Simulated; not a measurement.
**TmCu: further runs on a relaxed guess**

Aim: for this structure of TmCu, see whether it has a gap, which orbitals make up the states near it and how charge is shared, tighten the relaxation, compute its phonons and get its elastic tensor.

Method: DFT PBE, scalar-relativistic, plane waves, PAW; 4f electrons in the core of a trivalent norm-conserving potential.

2 further runs of the same task are left out: 1 that didn't finish, 1 set aside as unsound or not needed. Runs told in other sessions of the task aren't counted.

### Step 1. The starting structure

The structure is cubic, space group Pm-3m (No. 221). Conventional cell: a = 3.410 Å, b = 3.410 Å, c = 3.410 Å, α = 90.00°, β = 90.00°, γ = 90.00°. Around Tm (site symmetry m-3m) lie 8 Cu at 2.95 Å. Cu (site symmetry m-3m) is surrounded by 8 Tm at 2.95 Å.

Coordinates:

```xyz
2
Lattice="3.4099 0.0000 0.0000 0.0000 3.4099 0.0000 0.0000 0.0000 3.4099" Properties=species:S:1:pos:R:3 pbc="T T T"
Tm    0.0000    0.0000    0.0000
Cu    1.7049    1.7049    1.7049
```

The cell was relaxed beforehand at this level, from a generated guess; it needn't be the stable form of this composition. At a tolerance of 0.05 Å it has space group Pm-3m (No. 221); it has 19.82 Å³/atom, an uncorrected energy of -0.35 eV/atom over the elements.

### Step 2. Bands, states and charges

input.yaml reads:

```yaml
crystal:
  lattice:
    - [3.4098716789, 0.0, 0.0]
    - [0.0, 3.4098716789, 0.0]
    - [0.0, 0.0, 3.4098716789]
  atoms:
    - { symbol: Tm, position: [0.0, 0.0, 0.0] }
    - { symbol: Cu, position: [0.5, 0.5, 0.5] }
basis:
  ecutwfc: 690
kpoints:
  mp_grid: { grid: [16, 16, 16] }
  band_path:
    path:
      - [[0.0, 0.0, 0.0], [0.0, 0.5, 0.0], [0.5, 0.5, 0.0], [0.0, 0.0, 0.0], [0.5, 0.5, 0.5], [0.0, 0.5, 0.0]]
      - [[0.5, 0.5, 0.5], [0.5, 0.5, 0.0]]
    npoints: 14
hamiltonian:
  xc: pbe
  pseudopotentials:
    kind: paw
    paw: { Tm: "pseudopotentials/pbe/nc/lanthanide_3plus/Tm.nc.paw" }
scf:
  occupations: { method: gaussian, width: 0.1 }
  n_extra_bands: 6
output:
  forces: true
  stress: true
  eigenvalues: true
  populations: true
  dos: { projected: true, de: 0.02, nscf_kmesh: { grid: [20, 20, 20] } }
  bader: true
```

The run is started by

```sh
$ dft run input.yaml --threads 1 --pin off --max-ram 2560MiB --backend cpu --events-out ev --progress --plain --runs-dir out
```

Log:

```text
Error: output.bader: true with hamiltonian.pseudopotentials: <unaugmented record beside PAW files> — this reads the all-electron partial waves of every species, and a norm-conserving record has none; drop the request, or put every species on PAW files
```

Run time: 0.15 s. Hardware: 1 thread of Intel Xeon at 2.50GHz (Skylake/Cascade Lake), shared host; peak memory 0.079 GiB.

The input was turned down before any cycle.

### Step 3. Static run: bands, density of states and charges

input.yaml: that of step 2 with these lines changed.

```diff
@@ -12,7 +12,2 @@
   mp_grid: { grid: [16, 16, 16] }
-  band_path:
-    path:
-      - [[0.0, 0.0, 0.0], [0.0, 0.5, 0.0], [0.5, 0.5, 0.0], [0.0, 0.0, 0.0], [0.5, 0.5, 0.5], [0.0, 0.5, 0.0]]
-      - [[0.5, 0.5, 0.5], [0.5, 0.5, 0.0]]
-    npoints: 14
 hamiltonian:
@@ -31,2 +26,6 @@
   dos: { projected: true, de: 0.02, nscf_kmesh: { grid: [20, 20, 20] } }
-  bader: true
+  bader: false
+  write_density: true
+  write_potential: true
+  elf: true
+  volumetric_format: npy
```

The run is started by

```sh
$ dft run input.yaml --threads 1 --pin off --max-ram 2560MiB --backend cpu --events-out ev --progress --plain --runs-dir out
```

Log:

```text
Warning: RAYON_NUM_THREADS=1 ignored (pool sized by the plan → 1); use --threads N
Tm: read from a norm-conserving record beside PAW files; such a site has no one-centre terms, and under a hybrid no exact exchange with its core (scaled_semilocal), whatever hamiltonian.pseudopotentials.frozen_core_exchange says
scf.n_extra_bands = 6 over 15 filled bands (N_el = 30.0): the run solves 21 bands
Engine: dft, x86_64-unknown-linux-gnu
Pseudopotentials: kind: paw
Pseudopotential: Tm, nc, valence charge 11, recommended cutoff 680.284656 eV (normal), <dir>
Pseudopotential: Cu, paw, valence charge 19, recommended cutoff 420 eV (normal), Cu.paw
Functional definition: PBE
  parameter kappa = 0.804
  parameter beta = 0.06672455060314922
  exchange = pbe_x(kappa = kappa, mu = beta*pi^2/3)
  correlation = pbe_c(beta = beta)
Crystal: 2 atoms, lattice volume = 39.647 Å³
Basis set: ecut = 690 eV, 1647 PW (Γ), exchange–correlation on 60×60×60 points (8 copies of the dense FFT grid, shifted against one another)
Bands: 21, of which v1, the nominal top of the filled ones, is band 15 counted from 1 (14 counted from 0)
Symmetry: 48 space group operations
Space group: Pm-3m (ITA 221), of the structure as read, at distance tolerance 3.4e-5 Å
k-points: 165 of 4096
Non-local potential: Tm, projectors of the file, l = 0: 2, l = 1: 2, l = 2: 2, l = 3: 1
Non-local potential: Cu, projectors of the file, l = 0: 3, l = 1: 2, l = 2: 3, l = 3: 1
PAW form: soft (Blöchl's): semilocal exchange-correlation on the pseudo side does not see the compensation charge
PAW one-centre angular grid: Cu, 590 points (default); XC on 64 Gauss nodes
Initial density: superposition of atomic densities (chi_scale 0.1, normalization cell, long waves kept (reshape's long-wave potential 0.00 eV rms))
Initial wavefunctions: pseudopotential atomic-orbital guess
Functional: x = pbe(κ = 0.804, μ = 0.2195149727645171), c = pbe(β = 0.06672455060314922)
SCF iter   1: F=—  HF=-7882.083820 eV  |F-HF|=—  |Δ(HF+E_count)|=         —  Δρ=6.96e-1  dr2=1.61e2  ethr=3.10e-3  ⟨swp⟩=5.4  Hψ=13798  notcnv=0
preconditioner: auto → none  [metal: Δε(μ)=0.003 eV  Ē_g=5.137 eV  σ=0.100 eV  W_gap=0.02  n_scr=6 (ndim 8)  ℏωp=22.1 eV  f_vac=0.000  D(μ)=7.23/eV (n_scr^D=122)  sad-step TF]
SCF iter   2: F=—  HF=-7878.399867 eV  |F-HF|=—  |Δ(HF+E_count)|=    3.68e0  Δρ=4.98e-1  dr2=7.89e1  ethr=3.10e-3  ⟨swp⟩=2.8  Hψ=6642  notcnv=0  defer=108
SCF iter   3: F=—  HF=-7875.963194 eV  |F-HF|=—  |Δ(HF+E_count)|=    2.44e0  Δρ=3.20e-1  dr2=3.64e1  ethr=3.10e-3  ⟨swp⟩=2.4  Hψ=6905  notcnv=0  defer=109
SCF iter   4: F=—  HF=-7874.096095 eV  |F-HF|=—  |Δ(HF+E_count)|=    1.87e0  Δρ=1.13e-1  dr2=4.65e0  ethr=3.10e-3  ⟨swp⟩=2.0  Hψ=6074  notcnv=0  defer=187
SCF iter   5: F=—  HF=-7873.753389 eV  |F-HF|=—  |Δ(HF+E_count)|=   3.43e-1  Δρ=2.34e-2  dr2=1.83e-1  ethr=3.10e-3  ⟨swp⟩=2.0  Hψ=5525  notcnv=0  defer=219
SCF iter   6: F=—  HF=-7873.737728 eV  |F-HF|=—  |Δ(HF+E_count)|=   1.57e-2  Δρ=1.19e-2  dr2=5.16e-2  ethr=6.10e-4  ⟨swp⟩=1.7  Hψ=4129  notcnv=0  defer=219
SCF iter   7: F=—  HF=-7873.731233 eV  |F-HF|=—  |Δ(HF+E_count)|=   6.50e-3  Δρ=3.93e-3  dr2=5.78e-3  ethr=1.72e-4  ⟨swp⟩=1.0  Hψ=3246  notcnv=0  defer=219
SCF iter   8: F=—  HF=-7873.730646 eV  |F-HF|=—  |Δ(HF+E_count)|=   5.87e-4  Δρ=2.26e-3  dr2=1.89e-3  ethr=1.93e-5  ⟨swp⟩=1.0  Hψ=3459  notcnv=0  defer=219
SCF iter   9: F=—  HF=-7873.730384 eV  |F-HF|=—  |Δ(HF+E_count)|=   2.61e-4  Δρ=1.67e-4  dr2=1.15e-5  ethr=6.30e-6  ⟨swp⟩=1.8  Hψ=3766  notcnv=0  defer=219
SCF iter  10: F=—  HF=-7873.730387 eV  |F-HF|=—  |Δ(HF+E_count)|=   2.82e-6  Δρ=1.94e-5  dr2=2.41e-7  ethr=3.85e-8  ⟨swp⟩=2.0  Hψ=4543  notcnv=0  defer=219
SCF iter  11: F=-7873.730387 eV  HF=-7873.730387 eV  |F-HF|=2.45e-8  |Δ(HF+E_count)|=   4.63e-8  Δρ=1.00e-5  dr2=2.64e-8  ethr=3.33e-10  ⟨swp⟩=13.4  Hψ=23885  notcnv=0
SCF 1 converged in 11 iterations: F = -7873.730387 eV  dr2 = 2.64e-8
NSCF: frozen V_eff on 286 k-points
SCF converged after 11 iterations
Free energy (F): -7873.730387 eV
Harris-Foulkes:  -7873.730387 eV  (|F-HF|=2.45e-8)
Internal energy: -7873.725822 eV  (E = F + TS)
E sigma→0 (E₀):  -7873.728105 eV
Entropy (-TS):   -0.004565 eV (-2.282 meV/atom)
Fermi energy:    12.932637 eV
--- Per-component energies (eV) ---
  E_band       = -559.016951
  E_kinetic    = 611.776826
  E_local      = -5617.780614  (includes V_loc(G=0)·N_el)
  E_nonlocal   = 368.783134
  E_hartree    = 2426.378099
  E_xc         = -406.856583
  E_vxc        = -326.605864  (∫ρ·V_xc dr)
  E_paw        = -1660.653397  (= ΣΔE_a)
  E_vpaw       = -447.962705  (= ΣTr[D̂ρ^β])
  E_aug_tail   = 0.000083  (compensation charges beyond the density's cutoff)
  E_ewald      = -3595.373370
  E_smearing   = -0.004565  (= −TS)
  E_closure    = 0.000000  (closes the sum)
  Σ components = -7873.730387   (vs F -7873.730387, Δ=0.00e0)
--- Forces (eV/Å), atoms counted from 1 ---
  atom   1  Tm    -0.00000000     0.00000000    -0.00000000
  atom   2  Cu     0.00000000    -0.00000000     0.00000000
  max |Σ_I F_I| component: 1.18e-29 eV/Å
--- Stress (GPa, compression-positive) ---
        0.004552       0.000000       0.000000
        0.000000       0.004552       0.000000
        0.000000       0.000000       0.004552
  P = ⅓ Tr σ = 0.0046 GPa (0.046 kbar)
--- Band table (eV; the first three rows and the last of 165) ---
  k-point 0: bands = ["-99.9936", "-57.3524", "-57.3524", "-57.3524", "-39.6656", "-12.3297", "-12.3297", "-12.3297", "5.7252", "9.1833", "9.1833", "9.9693", "9.9693", "9.9693", "13.5745", "13.5745", "18.3829", "18.3829", "18.3829", "19.1733", "19.1733"]
  k-point 1: bands = ["-99.9936", "-57.3525", "-57.3524", "-57.3524", "-39.6649", "-12.3455", "-12.3283", "-12.3283", "5.7948", "9.1982", "9.2040", "9.9667", "9.9667", "9.9726", "13.5707", "13.5750", "17.8909", "17.8909", "18.3825", "18.9297", "19.7067"]
  k-point 2: bands = ["-99.9936", "-57.3526", "-57.3524", "-57.3524", "-39.6630", "-12.3904", "-12.3247", "-12.3247", "6.0003", "9.2412", "9.2616", "9.9597", "9.9597", "9.9823", "13.5432", "13.5595", "17.1971", "17.1971", "18.3814", "18.4157", "20.5267"]
  k-point 164: bands = ["-99.9935", "-57.3535", "-57.3535", "-57.3535", "-39.6135", "-12.6221", "-12.6221", "-12.6221", "9.6923", "9.6923", "9.6923", "10.2839", "10.2839", "11.2297", "11.2297", "11.2297", "14.7786", "19.4440", "19.4440", "19.4440", "20.1031"]
--- Löwdin populations: 2 sites ---
  site symbol       q [e]
     0     Tm     11.2328
     1     Cu     18.5808
  spilling = 0.006215 (of n_electrons = 30.000000)
```

It took 62 s on 1 thread of Intel Xeon at 2.50GHz (Skylake/Cascade Lake), shared host; peak memory 0.59 GiB.

Site by site:

```csv
atom,Löwdin electrons
Tm1,11.23
Cu2,18.58
```

The Löwdin counts miss 0.19 of the 30 electrons, which the atomic orbitals do not span, so they are no charges.

Counts of states by energy window (eV from the Fermi level), total and by projection:

| from | to | total | Tm 6s | Tm 5d | Cu 4s | Cu 3d |
| --- | --- | --- | --- | --- | --- | --- |
| -7 | -6 | 0.15 | 0.08 | 0.00 | 0.06 | 0.00 |
| -6 | -5 | 0.30 | 0.14 | 0.02 | 0.12 | 0.01 |
| -5 | -4 | 0.88 | 0.17 | 0.23 | 0.25 | 0.20 |
| -4 | -3 | 7.39 | 0.11 | 0.62 | 0.15 | 6.47 |
| -3 | -2 | 3.31 | 0.07 | 0.31 | 0.18 | 2.72 |
| -2 | -1 | 0.71 | 0.10 | 0.38 | 0.06 | 0.13 |
| -1 | 0 | 1.26 | 0.15 | 0.80 | 0.04 | 0.14 |
| 0 | 1 | 1.89 | 0.02 | 1.45 | 0.04 | 0.13 |
| 1 | 2 | 1.13 | 0.04 | 0.92 | 0.03 | 0.04 |
| 2 | 3 | 1.64 | 0.15 | 1.27 | 0.05 | 0.04 |
| 3 | 4 | 1.57 | 0.12 | 1.14 | 0.07 | 0.05 |
| 4 | 5 | 1.45 | 0.04 | 1.08 | 0.04 | 0.04 |
| 5 | 6 | 0.69 | 0.05 | 0.34 | 0.11 | 0.01 |

A further 16 or so states lie below the table's range.

Density in a lattice plane of the grid's cell (edges 3.41 and 3.41 Å, at 0.000 of the third edge), which holds Tm.

Ten even steps from '0' (0.09 e/Å³) to '9' (3.29 e/Å³):
```
568995310000000001359986
899974200000000000247999
998752100000000000125789
665421000000000000012456
332110000000000000001123
110000000000000000000001
000000000000000000000000
000000000000000000000000
000000000000000000000000
000000000000000000000000
000000000000000000000000
000000000000000000000000
000000000000000000000000
110000000000000000000001
332110000000000000001123
665421000000000000012456
998752100000000000125789
899974200000000000247999
568995310000000001359986
357996310000000001369975
```
Columns run along the first of these edges and rows up along the second, over one cell in 24 and 20 even steps from the bottom left corner. Atoms in the plane (fractional): Tm at (0.00, 0.00).

ELF in the same plane.

Values, 12 rows by 12 columns:
```
0.38 0.65 0.86 0.58 0.11 0.09 0.14 0.09 0.11 0.58 0.86 0.65
0.85 0.86 0.79 0.36 0.10 0.15 0.24 0.15 0.10 0.36 0.79 0.86
0.66 0.58 0.36 0.16 0.15 0.28 0.37 0.28 0.15 0.16 0.36 0.58
0.13 0.11 0.10 0.15 0.28 0.40 0.44 0.40 0.28 0.15 0.10 0.11
0.07 0.09 0.15 0.28 0.40 0.44 0.44 0.44 0.40 0.28 0.15 0.09
0.10 0.14 0.24 0.37 0.44 0.44 0.44 0.44 0.44 0.37 0.24 0.14
0.07 0.09 0.15 0.28 0.40 0.44 0.44 0.44 0.40 0.28 0.15 0.09
0.13 0.11 0.10 0.15 0.28 0.40 0.44 0.40 0.28 0.15 0.10 0.11
0.66 0.58 0.36 0.16 0.15 0.28 0.37 0.28 0.15 0.16 0.36 0.58
0.85 0.86 0.79 0.36 0.10 0.15 0.24 0.15 0.10 0.36 0.79 0.86
0.38 0.65 0.86 0.58 0.11 0.09 0.14 0.09 0.11 0.58 0.86 0.65
0.04 0.38 0.85 0.66 0.13 0.07 0.10 0.07 0.13 0.66 0.85 0.38
```
Columns run along the first of these edges and rows up along the second, over one cell in 12 and 12 even steps from the bottom left corner. Atoms in the plane (fractional): Tm at (0.00, 0.00).

Both are smooth fields of the valence electrons: close to the nuclei they are not physical.

### Step 4. Relaxing to 0.001 eV/Å, on the response runs' mesh and smearing

input.yaml: that of step 3 with these lines changed.

```diff
@@ -18,4 +18,3 @@
 scf:
-  occupations: { method: gaussian, width: 0.1 }
-  n_extra_bands: 6
+  occupations: { method: fermi_dirac, width: 0.15 }
 output:
@@ -24,5 +23,2 @@
   eigenvalues: true
-  populations: true
-  dos: { projected: true, de: 0.02, nscf_kmesh: { grid: [20, 20, 20] } }
-  bader: false
   write_density: true
@@ -31 +27,6 @@
   volumetric_format: npy
+relax:
+  adjacent_minimum: "off"
+  f_tol: 0.001
+  max_steps: 60
+  cell: { stress_tol: 0.01 }
```

The run is started by

```sh
$ dft run input.yaml --threads 1 --pin off --max-ram 2560MiB --backend cpu --events-out ev --progress --plain --runs-dir out
```

Log (excerpt; [...] marks lines left out):

```text
Warning: RAYON_NUM_THREADS=1 ignored (pool sized by the plan → 1); use --threads N
Tm: read from a norm-conserving record beside PAW files; such a site has no one-centre terms, and under a hybrid no exact exchange with its core (scaled_semilocal), whatever hamiltonian.pseudopotentials.frozen_core_exchange says
[...]
[... 4 set-up lines as earlier in the session ...]
[...]
Crystal: 2 atoms, lattice volume = 39.647 Å³
Basis set: ecut = 690 eV, 1647 PW (Γ), exchange–correlation on 60×60×60 points (8 copies of the dense FFT grid, shifted against one another)
Bands: 19, of which v1, the nominal top of the filled ones, is band 15 counted from 1 (14 counted from 0)
[... 1 set-up line as earlier in the session ...]
[...]
        0.004277       0.000000      -0.000000
        0.000000       0.004277      -0.000000
       -0.000000      -0.000000       0.004277
  P = ⅓ Tr σ = 0.0043 GPa (0.043 kbar)
--- Band table (eV; the first three rows and the last of 165) ---
  k-point 0: bands = ["-100.0207", "-57.3798", "-57.3798", "-57.3798", "-39.6869", "-12.3519", "-12.3519", "-12.3519", "5.7039", "9.1594", "9.1594", "9.9417", "9.9417", "9.9417", "13.5491", "13.5491", "18.3534", "18.3534", "18.3534"]
[...]
--- Relaxed structure (3 steps of the walk, 3 accepted, 1 SCFs on fresh bases) ---
  F+E_penalty+E_count = -7873.76733823 eV   max|allowed force component| = 6.574e-30 eV/Å   (the final SCF, on the basis selected at the relaxed cell)
  cell:  # Å, volume = 39.7181 Å³
    - [3.411897884133583, -1.2839532962581572e-34, -4.81482486096809e-35]
    - [-3.209883240645393e-35, 3.411897884133583, 4.81482486096809e-35]
    - [-4.81482486096809e-35, 4.4135894558874153e-35, 3.411897884133583]
  atoms:
    - { symbol: Tm, position: [1.4120252356557346e-35, 1.3237736584320334e-36, 8.825157722851686e-37] }
    - { symbol: Cu, position: [0.5, 0.5, 0.5] }
```

Run time: 2.1 min. Hardware: 1 thread of Intel Xeon at 2.50GHz (Skylake/Cascade Lake), shared host; peak memory 0.51 GiB.

Relaxation path:

```
step  E - E(step 1) (eV/cell)  largest force component (eV/Å)  pressure (GPa)  volume (Å³)
   1                   0.0000                          0.0000            0.15        39.65
   2                   0.0002                          0.0000           -0.13        39.78
   3                   0.0001                          0.0000            0.00        39.72
   4                   0.0000                          0.0000            0.00        39.72
```

Step 1 is the start. Step 4 repeats the geometry before it on a plane-wave basis chosen anew for that cell, so its energy need not be comparable with the rows above.

|  | before | after | change |
| --- | --- | --- | --- |
| a (Å) | 3.410 | 3.412 | +0.1 % |
| b (Å) | 3.410 | 3.412 | +0.1 % |
| c (Å) | 3.410 | 3.412 | +0.1 % |
| volume (Å³/atom) | 19.82 | 19.86 | +0.2 % |
| shortest distance (Å) | 2.953 | 2.955 | +0.1 % |
| space group (0.01 Å) | Pm-3m | Pm-3m | same |

Forces and stress were held to the start's 48 operations: a distortion of lower symmetry was not tested.

Density in a lattice plane of the grid's cell (edges 3.41 and 3.41 Å, at 0.000 of the third edge), which holds Tm.

Ten even steps from '0' (0.10 e/Å³) to '9' (3.29 e/Å³):
```
568995310000000001359986
899974200000000000247999
998752100000000000125789
665421000000000000012456
332110000000000000001123
110000000000000000000001
000000000000000000000000
000000000000000000000000
000000000000000000000000
000000000000000000000000
000000000000000000000000
000000000000000000000000
000000000000000000000000
110000000000000000000001
332110000000000000001123
665421000000000000012456
998752100000000000125789
899974200000000000247999
568995310000000001359986
357996310000000001369975
```
Columns run along the first of these edges and rows up along the second, over one cell in 24 and 20 even steps from the bottom left corner. Atoms in the plane (fractional): Tm at (0.00, 0.00).

ELF in the same plane.

Values, 12 rows by 12 columns:
```
0.38 0.65 0.86 0.58 0.11 0.09 0.14 0.09 0.11 0.58 0.86 0.65
0.85 0.86 0.79 0.36 0.10 0.16 0.24 0.16 0.10 0.36 0.79 0.86
0.66 0.58 0.36 0.16 0.15 0.28 0.37 0.28 0.15 0.16 0.36 0.58
0.13 0.11 0.10 0.15 0.28 0.40 0.43 0.40 0.28 0.15 0.10 0.11
0.07 0.09 0.16 0.28 0.40 0.43 0.44 0.43 0.40 0.28 0.16 0.09
0.10 0.14 0.24 0.37 0.43 0.44 0.43 0.44 0.43 0.37 0.24 0.14
0.07 0.09 0.16 0.28 0.40 0.43 0.44 0.43 0.40 0.28 0.16 0.09
0.13 0.11 0.10 0.15 0.28 0.40 0.43 0.40 0.28 0.15 0.10 0.11
0.66 0.58 0.36 0.16 0.15 0.28 0.37 0.28 0.15 0.16 0.36 0.58
0.85 0.86 0.79 0.36 0.10 0.16 0.24 0.16 0.10 0.36 0.79 0.86
0.38 0.65 0.86 0.58 0.11 0.09 0.14 0.09 0.11 0.58 0.86 0.65
0.04 0.38 0.85 0.66 0.13 0.07 0.10 0.07 0.13 0.66 0.85 0.38
```
Columns run along the first of these edges and rows up along the second, over one cell in 12 and 12 even steps from the bottom left corner. Atoms in the plane (fractional): Tm at (0.00, 0.00).

Both are smooth fields of the valence electrons: close to the nuclei they are not physical.

### Step 5. Phonons at the zone centre

input.yaml reads:

```yaml
crystal:
  lattice:
    - [3.4118978841, 0.0, 0.0]
    - [0.0, 3.4118978841, 0.0]
    - [0.0, 0.0, 3.4118978841]
  atoms:
    - { symbol: Tm, position: [0.0, 0.0, 0.0] }
    - { symbol: Cu, position: [0.5, 0.5, 0.5] }
basis:
  ecutwfc: 690
kpoints:
  mp_grid: { grid: [16, 16, 16] }
hamiltonian:
  xc: pbe
  pseudopotentials:
    kind: paw
    paw: { Tm: "pseudopotentials/pbe/nc/lanthanide_3plus/Tm.nc.paw" }
scf:
  occupations: { method: fermi_dirac, width: 0.15 }
output:
  eigenvalues: true
phonons:
  method: dfpt
  eigenvectors: true
```

The run is started by

```sh
$ dft run input.yaml --threads 1 --pin off --max-ram 2560MiB --backend cpu --events-out ev --progress --plain --runs-dir out
```

Log (excerpt; [...] marks lines left out):

```text
Warning: RAYON_NUM_THREADS=1 ignored (pool sized by the plan → 1); use --threads N
Tm: read from a norm-conserving record beside PAW files; such a site has no one-centre terms, and under a hybrid no exact exchange with its core (scaled_semilocal), whatever hamiltonian.pseudopotentials.frozen_core_exchange says
[...]
[... 4 set-up lines as earlier in the session ...]
[...]
Crystal: 2 atoms, lattice volume = 39.718 Å³
Basis set: ecut = 690 eV, 1647 PW (Γ), exchange–correlation on 60×60×60 points (8 copies of the dense FFT grid, shifted against one another)
Bands: 19, of which v1, the nominal top of the filled ones, is band 15 counted from 1 (14 counted from 0)
[... 1 set-up line as earlier in the session ...]
[...]
SCF iter  14: F=-7873.767338 eV  HF=-7873.767338 eV  |F-HF|=9.09e-13  |Δ(HF+E_count)|=  1.91e-11  Δρ=1.34e-7  dr2=4.86e-12  ethr=1.00e-12  ⟨swp⟩=7.3  Hψ=38084  notcnv=0
[...]
SCF converged after 14 iterations
Free energy (F): -7873.767338 eV
[...]
E sigma→0 (E₀):  -7873.724293 eV
Entropy (-TS):   -0.086091 eV (-43.045 meV/atom)
Fermi energy:    12.886538 eV
[...]
--- Band table (eV; the first three rows and the last of 405) ---
[... band rows left out ...]
[...]
--- Phonons (Γ-DFPT): 2 representative perturbations + reference, on 405 of 4096 k-points (Σ response iterations 6) ---
  k mesh reduced under 8 symmetry operations, with k and −k counted as one. Each operation leaves every solved perturbation unchanged. A smaller set is not used because it would not reduce the number of displacements times k-points to solve
  ASR residual: 4.203e-4 → 0.000e0 eV/Å²; symmetrization residual: 1.537e-6 eV/Å²
  ASR residual per site (eV/Å²): 4.20e-4 1.78e-4
  Γ frequencies (cm⁻¹): 0.00 0.00 0.00 139.83 139.83 139.83
  non-analytic LO–TO correction: not included (Born effective charges unavailable; polar crystals: no LO–TO splitting at Γ)
```

Wall time 6.2 min (1 thread of Intel Xeon at 2.50GHz (Skylake/Cascade Lake), shared host); peak memory 1.7 GiB.

Optical levels at the zone centre, without the three acoustic modes (i: imaginary):

```csv
cm⁻¹,meV,modes
140,17.3,3
```

Displacements in the lowest optical mode (140 cm⁻¹), eigenvector over the root of the mass, scaled so that the longest move is 1. It is one member of a degenerate level, so its direction within the level is arbitrary.

```
atom     x     y      z
 Tm1  0.00  0.00   0.38
 Cu2  0.00  0.00  -1.00
```

(Continued in part 2 of 2.)
